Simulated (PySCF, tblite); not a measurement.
# C₈H₁₃Al: geometry, infrared bands and NMR shifts

Aim: predict the infrared bands and NMR shifts of C₈H₁₃Al (`C#[C][Al]([CH2]CC)[CH]1CC1`).

Programs: tblite 0.8.0 and PySCF 2.14.0, with density-fitted response routines of our own. Each step states its level of theory. These are calculated values for one molecule in the gas phase, unless marked as measured. Atoms count from 0, in the outputs and in this text.

## Step 1: The molecule as given

22 atoms, charge 0, multiplicity 1; geometry from: force field or distance geometry start.

Bonds of the start (Å): C0–C1 1.19, C1–Al2 1.95, Al2–C3 1.99, C3–C4 1.53, C4–C5 1.52, Al2–C6 2.01, C6–C7 1.52, C7–C8 1.51, C8–C6 1.51, C0–H9 1.06, C3–H10 1.12, C3–H11 1.10, C4–H12 1.11, C4–H13 1.10, C5–H14 1.12, C5–H15 1.10, C5–H16 1.12, C6–H17 1.12, C7–H18 1.12, C7–H19 1.11, C8–H20 1.11, C8–H21 1.12.

## Step 2: Geometry optimisation with GFN2-xTB

The job: settings as JSON, then the geometry in Å.

```
{"job": {"kind": "relax", "xc": "GFN2-xTB", "basis": "xTB"}, "charge": 0, "multiplicity": 1}
C     -0.973500     3.847000    -1.144800
C     -0.765600     2.797800    -0.618200
Al    -0.396800     1.088700     0.255000
C      1.478400     0.485200     0.504300
C      1.732600    -0.854600    -0.188400
C      3.176000    -1.301800    -0.020700
C     -1.931400    -0.064200     0.839100
C     -2.051400    -1.376900     0.091000
C     -3.049100    -0.269200    -0.162200
H     -1.180800     4.776600    -1.609800
H      1.654700     0.367200     1.602100
H      2.150100     1.259300     0.111000
H      1.515400    -0.745900    -1.271900
H      1.067300    -1.635000     0.220700
H      3.870700    -0.540300    -0.449800
H      3.334000    -2.268200    -0.526600
H      3.414500    -1.432800     1.063100
H     -2.247800    -0.162800     1.904200
H     -2.472900    -2.220800     0.685900
H     -1.351200    -1.541000    -0.753800
H     -2.929600     0.250000    -1.138100
H     -4.053600    -0.438600     0.291200
```

The run is started by

```bash
> OMP_NUM_THREADS=1 python probes_run.py task.json out
```

One launch serves the whole session: the jobs run in the order shown.

The program printed:

```text
step      E/eV     max force
  0    -671.35893    2.199
  1    -671.39742    4.896
  2    -671.56114    0.727
  3    -671.59735    0.570
  4    -671.61532    0.427
  5    -671.62775    0.246
  6    -671.63568    0.154
  7    -671.63943    0.133
  8    -671.64142    0.096
  9    -671.64280    0.077
 10    -671.64377    0.067
 11    -671.64436    0.063
 12    -671.64482    0.057
 13    -671.64528    0.045
 14    -671.64567    0.044
 15    -671.64593    0.030
 16    -671.64612    0.030
 17    -671.64631    0.036
 18    -671.64650    0.046
 19    -671.64667    0.046
 20    -671.64681    0.030
 21    -671.64696    0.032
 22    -671.64715    0.040
 23    -671.64739    0.053
 24    -671.64768    0.060
 25    -671.64801    0.045
 26    -671.64837    0.049
 27    -671.64875    0.062
 28    -671.64914    0.081
 29    -671.64952    0.072
 30    -671.64985    0.040
 31    -671.65017    0.044
 32    -671.65049    0.060
 33    -671.65086    0.081
 34    -671.65126    0.075
 35    -671.65160    0.055
 36    -671.65187    0.051
 37    -671.65214    0.059
 38    -671.65248    0.061
 39    -671.65285    0.045
 40    -671.65310    0.031
 41    -671.65324    0.035
 42    -671.65337    0.042
 43    -671.65360    0.049
 44    -671.65400    0.059
 45    -671.65456    0.069
 46    -671.65514    0.054
 47    -671.65558    0.046
 48    -671.65592    0.040
 49    -671.65624    0.035
 50    -671.65657    0.039
 51    -671.65688    0.045
 52    -671.65717    0.051
 53    -671.65749    0.049
 54    -671.65781    0.062
 55    -671.65817    0.041
 56    -671.65853    0.033
 57    -671.65878    0.029
 58    -671.65895    0.024
 59    -671.65909    0.023
 60    -671.65924    0.028
 61    -671.65945    0.044
 62    -671.65969    0.044
 63    -671.65988    0.030
 64    -671.66002    0.027
 65    -671.66017    0.026
 66    -671.66043    0.051
 67    -671.66077    0.059
 68    -671.66118    0.045
 69    -671.66160    0.035
 70    -671.66202    0.045
 71    -671.66252    0.062
 72    -671.66313    0.063
 73    -671.66374    0.070
 74    -671.66427    0.050
 75    -671.66467    0.067
 76    -671.66506    0.055
 77    -671.66549    0.043
 78    -671.66617    0.051
 79    -671.66648    0.058
 80    -671.66712    0.046
 81    -671.66760    0.046
 82    -671.66791    0.055
 83    -671.66823    0.062
 84    -671.66851    0.045
 85    -671.66896    0.037
 86    -671.66916    0.047
 87    -671.66957    0.048
 88    -671.66991    0.042
 89    -671.67015    0.040
 90    -671.67038    0.035
 91    -671.67060    0.041
 92    -671.67080    0.025
 93    -671.67097    0.034
 94    -671.67117    0.039
 95    -671.67147    0.045
 96    -671.67190    0.063
 97    -671.67116    0.125
 98    -671.67258    0.035
 99    -671.67284    0.033
100    -671.67339    0.060
101    -671.67365    0.039
102    -671.67432    0.042
103    -671.67534    0.064
104    -671.67621    0.081
105    -671.67694    0.144
106    -671.67841    0.126
107    -671.68079    0.167
108    -671.68231    0.156
109    -671.68377    0.077
110    -671.68482    0.127
111    -671.68585    0.087
112    -671.68674    0.057
113    -671.68739    0.081
114    -671.68827    0.065
115    -671.68907    0.076
116    -671.68977    0.070
117    -671.69048    0.058
118    -671.69152    0.065
119    -671.69258    0.062
120    -671.69358    0.072
121    -671.69433    0.096
122    -671.69497    0.092
123    -671.69575    0.060
124    -671.69677    0.043
125    -671.69745    0.037
126    -671.69797    0.057
127    -671.69837    0.038
128    -671.69871    0.050
129    -671.69906    0.048
130    -671.69947    0.063
131    -671.69990    0.033
132    -671.70018    0.036
133    -671.70036    0.029
134    -671.70051    0.025
135    -671.70068    0.028
136    -671.70083    0.033
137    -671.70099    0.033
138    -671.70115    0.033
139    -671.70131    0.035
140    -671.70147    0.030
141    -671.70165    0.039
142    -671.70184    0.042
143    -671.70204    0.040
144    -671.70227    0.031
145    -671.70253    0.048
146    -671.70282    0.036
147    -671.70309    0.057
148    -671.70342    0.040
149    -671.70380    0.040
150    -671.70426    0.048
151    -671.70481    0.049
152    -671.70536    0.040
153    -671.70515    0.104
154    -671.70594    0.042
155    -671.70612    0.044
156    -671.70637    0.050
157    -671.70668    0.052
158    -671.70685    0.023
159    -671.70699    0.022
160    -671.70708    0.023
161    -671.70718    0.023
162    -671.70726    0.020
163    -671.70734    0.017
164    -671.70741    0.018
165    -671.70748    0.028
166    -671.70758    0.027
167    -671.70777    0.030
168    -671.70809    0.034
169    -671.70856    0.040
170    -671.70916    0.077
171    -671.70861    0.149
172    -671.71015    0.058
173    -671.71058    0.054
174    -671.71115    0.106
175    -671.71169    0.036
176    -671.71198    0.028
177    -671.71241    0.055
178    -671.71249    0.021
179    -671.71254    0.018
180    -671.71261    0.021
181    -671.71266    0.020
182    -671.71274    0.022
183    -671.71280    0.014
184    -671.71285    0.023
185    -671.71290    0.021
186    -671.71296    0.026
187    -671.71304    0.018
188    -671.71312    0.019
189    -671.71319    0.020
190    -671.71327    0.028
191    -671.71336    0.022
192    -671.71338    0.051
193    -671.71349    0.019
194    -671.71354    0.014
195    -671.71359    0.013
196    -671.71361    0.013
197    -671.71367    0.011
198    -671.71369    0.007
```

Step by step: (not every step is listed)

```csv
step,energy from step 0 (eV),largest force (eV/Å)
0,0.0000,2.1992
1,-0.0385,4.8958
2,-0.2022,0.7266
3,-0.2384,0.5701
4,-0.2564,0.4274
5,-0.2688,0.2458
6,-0.2767,0.1542
7,-0.2805,0.1329
8,-0.2825,0.0963
26,-0.2894,0.0491
44,-0.2951,0.0590
62,-0.3008,0.0435
80,-0.3082,0.0464
98,-0.3137,0.0353
116,-0.3308,0.0705
134,-0.3416,0.0246
152,-0.3464,0.0401
170,-0.3502,0.0773
188,-0.3542,0.0191
193,-0.3546,0.0186
194,-0.3546,0.0139
195,-0.3547,0.0130
196,-0.3547,0.0126
197,-0.3547,0.0107
198,-0.3548,0.0075
```

Close pairs (by a distance rule), those that changed most:

```csv
bond,before (Å),after (Å),change (Å)
C7–H18,1.115,1.081,-0.034
C8–H21,1.115,1.081,-0.034
C5–H16,1.117,1.089,-0.029
C8–H20,1.112,1.084,-0.028
C7–C8,1.512,1.484,-0.028
C5–H14,1.117,1.089,-0.028
C7–H19,1.109,1.084,-0.026
C6–H17,1.115,1.091,-0.024
```

The end geometry stands in the next job.

## Step 3: Vibrational analysis with GFN2-xTB

The job: settings as JSON, then the geometry in Å.

```
{"job": {"kind": "ir", "xc": "GFN2-xTB", "basis": "xTB"}, "charge": 0, "multiplicity": 1}
C     -1.388051     3.373717    -1.503311
C     -0.968337     2.362239    -0.985205
Al    -0.290668     0.735127    -0.150160
C      1.655045     0.453120     0.227859
C      2.056243    -1.030297     0.133271
C      3.516116    -1.255227     0.513791
C     -1.680975    -0.614289     0.280612
C     -2.878068    -0.602583    -0.652628
C     -3.013999    -0.026114     0.708256
H     -1.756093     4.254609    -1.954365
H      1.941431     0.823622     1.223661
H      2.265095     1.037753    -0.477082
H      1.888172    -1.386887    -0.887884
H      1.417695    -1.626146     0.792922
H      4.172789    -0.679655    -0.136511
H      3.782547    -2.306771     0.424387
H      3.694979    -0.943418     1.541313
H     -1.484571    -1.595568     0.715757
H     -3.373234    -1.537975    -0.872826
H     -2.867420     0.089620    -1.486480
H     -3.094743     1.051832     0.786322
H     -3.604364    -0.557322     1.441664
```

The program printed:

```text
mode    cm-1     km/mol
  1     -19.5      0.06
  2      28.3      0.01
  3      48.5      0.04
  4      59.3      0.23
  5      64.8      0.12
  6     109.2      0.56
  7     124.3      0.14
  8     148.2      0.48
  9     192.1     14.31
 10     230.3     12.19
 11     234.2     18.14
 12     287.6     25.96
 13     326.7     34.80
 14     480.4     13.43
 15     553.2     38.07
 16     633.5    181.79
 17     667.9     54.92
 18     686.1     23.83
 19     691.9    128.73
 20     799.1      1.68
 21     812.4      3.85
 22     814.3      5.14
 23     908.7      0.71
 24     930.4      2.86
 25     960.4     12.85
 26     967.4     16.17
 27     982.9     41.28
 28    1051.0     22.52
 29    1060.4      1.13
 30    1064.3      0.48
 31    1084.0     15.84
 32    1113.7      0.33
 33    1160.7      0.07
 34    1184.1      2.09
 35    1210.2      1.09
 36    1216.2      5.01
 37    1267.3      1.17
 38    1299.2      3.14
 39    1325.3      6.01
 40    1415.0      0.49
 41    1436.6      0.25
 42    1459.6      0.05
 43    1476.9      1.36
 44    1487.9      0.03
 45    1504.7      2.51
 46    1506.2      1.29
 47    2126.9     40.66
 48    2855.0     45.11
 49    2877.0     44.87
 50    2930.8     37.42
 51    2938.2     56.02
 52    2949.0     37.23
 53    3021.0     54.25
 54    3022.0     54.29
 55    3026.7     12.42
 56    3028.5     38.84
 57    3034.3     36.80
 58    3064.0     28.73
 59    3074.7     88.48
 60    3310.6     13.73
```

The strongest bands and the atoms that carry them (share of the mass-weighted mode):

```csv
cm⁻¹,km/mol,atoms
634,181.8,"Al2 51 %, C6 13 %"
668,54.9,"Al2 27 %, H9 24 %, C3 23 %"
692,128.7,"H9 57 %, Al2 14 %, C0 12 %"
2855,45.1,"H11 48 %, H10 43 %"
2938,56.0,"H17 81 %, H12 11 %"
3021,54.2,"H14 57 %, H15 31 %"
3022,54.3,"H16 46 %, H15 37 %"
3075,88.5,"H21 44 %, H18 44 %"
```

## Step 4: NMR shieldings: PBE0/pcSseg-1

Settings changed since step 3:

```diff
@@ -1,2 +1,2 @@
-{"job": {"kind": "ir", "xc": "GFN2-xTB", "basis": "xTB"}, "charge": 0, "multiplicity": 1}
+{"job": {"kind": "nmr", "xc": "PBE0", "basis": "pcSseg-1"}, "charge": 0, "multiplicity": 1}
 C     -1.388051     3.373717    -1.503311
```

Method: GIAO PBE0/pcSseg-1 NMR shielding, non-relativistic, gas phase.

The program printed:

```text
coarse grid: 18376 points
cycle   1  E = -554.3176803141  dE =  7.963e-01  |g| = 6.092e-01  |ddm| = 4.174e+00
cycle   2  E = -554.2852380036  dE =  3.244e-02  |g| = 7.129e-01  |ddm| = 1.223e+00
cycle   3  E = -554.4166998686  dE = -1.315e-01  |g| = 1.225e-01  |ddm| = 6.454e-01
cycle   4  E = -554.4195680639  dE = -2.868e-03  |g| = 6.360e-02  |ddm| = 1.196e-01
cycle   5  E = -554.4205608782  dE = -9.928e-04  |g| = 1.398e-02  |ddm| = 4.962e-02
cycle   6  E = -554.4206095962  dE = -4.872e-05  |g| = 3.186e-03  |ddm| = 1.602e-02
cycle   7  E = -554.4206123117  dE = -2.716e-06  |g| = 5.600e-04  |ddm| = 3.246e-03
final grid: 171392 points
cycle   8  E = -554.4759852196  dE = -4.587e-05  |g| = 9.915e-03  |ddm| = 3.367e-02
cycle   9  E = -554.4759741534  dE =  1.107e-05  |g| = 1.199e-02  |ddm| = 1.807e-02
cycle  10  E = -554.4760111979  dE = -3.704e-05  |g| = 6.145e-04  |ddm| = 9.765e-03
cycle  11  E = -554.4760112831  dE = -8.516e-08  |g| = 2.281e-04  |ddm| = 8.460e-04
cycle  12  E = -554.4760112924  dE = -9.372e-09  |g| = 1.325e-04  |ddm| = 2.477e-04
cycle  13  E = -554.4760112964  dE = -3.949e-09  |g| = 4.213e-05  |ddm| = 1.078e-04
cycle  14  E = -554.4760112968  dE = -4.607e-10  |g| = 7.229e-06  |ddm| = 4.131e-05
converged SCF energy = -554.4760112968

GIAO shielding tensors (ppm)
atom      isotropic    diamagn.    paramagn.     s11        s22        s33       span
  0 C       79.857     261.285    -181.428     -8.316     -7.928    255.816    264.133
  1 C       90.826     255.686    -164.860     -7.144     -5.631    285.254    292.398
  2 Al     319.659     799.637    -479.978    208.871    351.313    398.792    189.920
  3 C      166.746     253.399     -86.653    151.724    161.157    187.355     35.631
  4 C      163.434     247.737     -84.303    156.829    162.656    170.817     13.988
  5 C      164.185     243.977     -79.792    148.215    156.669    187.671     39.457
  6 C      191.399     247.347     -55.948    147.425    194.200    232.571     85.146
  7 C      185.015     252.910     -67.896    157.121    176.951    220.973     63.852
  8 C      185.481     254.042     -68.561    157.777    177.386    221.281     63.504
  9 H       29.915      33.101      -3.186     24.315     24.855     40.575     16.260
 10 H       31.209      33.251      -2.043     27.293     30.320     36.012      8.719
 11 H       30.916      32.910      -1.995     26.504     30.490     35.753      9.250
 12 H       30.251      32.875      -2.625     24.903     30.613     35.235     10.332
 13 H       29.926      33.491      -3.565     23.854     30.835     35.089     11.236
 14 H       30.694      27.863       2.831     26.785     28.890     36.406      9.621
 15 H       30.314      26.873       3.442     25.442     27.557     37.945     12.504
 16 H       30.734      28.269       2.465     26.961     28.928     36.313      9.352
 17 H       31.926      32.565      -0.639     24.507     28.961     42.310     17.803
 18 H       31.005      30.133       0.872     24.914     26.416     41.685     16.771
 19 H       31.132      31.245      -0.113     24.124     28.925     40.346     16.222
 20 H       31.188      31.136       0.052     24.186     29.042     40.335     16.149
 21 H       31.023      30.094       0.929     24.849     26.413     41.806     16.958
```

Wall time 52 s (1 thread of Arm Neoverse V1, shared host); peak memory 1.1 GiB.

The references, computed at this level on geometries of the same kind, shield at (ppm): 1H TMS 31.72, 13C TMS 186.9, 27Al AlH4- 490.0. Their shielding less the atom's gives the shift. The references are single molecules in the gas phase. Shifts against hydride references such as AlH4− lie on their own scale. Atoms listed in one row are averaged.

```csv
atoms,environment,σ (ppm),δ (ppm)
C0,terminal alkyne carbon,79.9,107.1
C1,alkyne carbon,90.8,96.1
C4,sp3 CH2,163.4,23.5
C5,methyl carbon,164.2,22.7
C3,sp3 CH2 bonded to Al,166.7,20.2
"C7, C8",three-membered-ring carbon,185.2,1.7
C6,three-membered-ring carbon,191.4,-4.5
H9,hydrogen on a terminal alkyne carbon,29.92,1.80
"H12, H13",hydrogen on an sp3 CH2,30.09,1.63
"H14, H15, H16",hydrogen on a methyl carbon,30.58,1.14
"H18, H21",hydrogen on a three-membered-ring carbon,31.01,0.70
"H10, H11",hydrogen on an sp3 CH2 bonded to Al,31.06,0.65
"H19, H20",hydrogen on a three-membered-ring carbon,31.16,0.56
H17,hydrogen on a three-membered-ring carbon,31.93,-0.21
Al2,aluminium bonded to 3 C,319.7,170.3
```

Charges from the same density, by scheme (e):

```csv
atoms,Mulliken,IAO,Hirshfeld,ESP fit
C0,-0.15,-0.19,-0.09,-0.23
C1,-0.24,-0.37,-0.22,-0.45
Al2,1.02,0.99,0.58,1.08
C3,-0.62,-0.60,-0.21,-0.78
C4,-0.28,-0.23,-0.07,0.56
C5,-0.26,-0.41,-0.12,-0.30
C6,-0.60,-0.49,-0.20,-0.63
"C7, C8",-0.22,-0.28,-0.10,-0.28
```

Mayer bond orders: C0–C1 2.48, C1–Al2 0.89, Al2–C3 0.87, C3–C4 1.01, C4–C5 1.06, Al2–C6 0.82, C6–C7 0.94, C7–C8 0.97, C8–C6 0.94.

Ring of atoms C6, C7, C8: NICS(0) -44.6, NICS(1) -8.7, NICS(1)zz -26.0 ppm (means of both faces).

In rings of three or four atoms NICS is ruled by the nearby σ bonds, so it says little on aromaticity.

## Step 5: Outcome

```
                                                               quantity                                          value
                              strongest single infrared mode (GFN2-xTB)                           634 cm⁻¹, 182 km/mol
                                           zero-point energy (GFN2-xTB)                                 112.0 kcal/mol
13C shifts against TMS (PBE0/pcSseg-1, means over atoms taken as alike)   107.1, 96.1, 23.5, 22.7, 20.2, 1.7, -4.5 ppm
 1H shifts against TMS (PBE0/pcSseg-1, means over atoms taken as alike)  1.80, 1.63, 1.14, 0.70, 0.65, 0.56, -0.21 ppm
                              27Al shifts against AlH4- (PBE0/pcSseg-1)                                      170.3 ppm
```

**Reading.** Relaxing lowered the energy by 0.355 eV in 198 steps; the close pair that moved most is C7–H18, from 1.115 to 1.081 Å. The lowest mode is slightly imaginary (20i cm⁻¹), a soft motion within the noise of the Hessian, so the minimum is not strictly shown. The strongest single mode, at 634 cm⁻¹, moves mainly Al2. Unscaled tight-binding wavenumbers are off by several per cent, some by more. Its intensities can rank the bands wrongly. At PBE0/pcSseg-1: Shielding is most anisotropic at C1 (span 292 ppm, paramagnetic term -165 ppm).
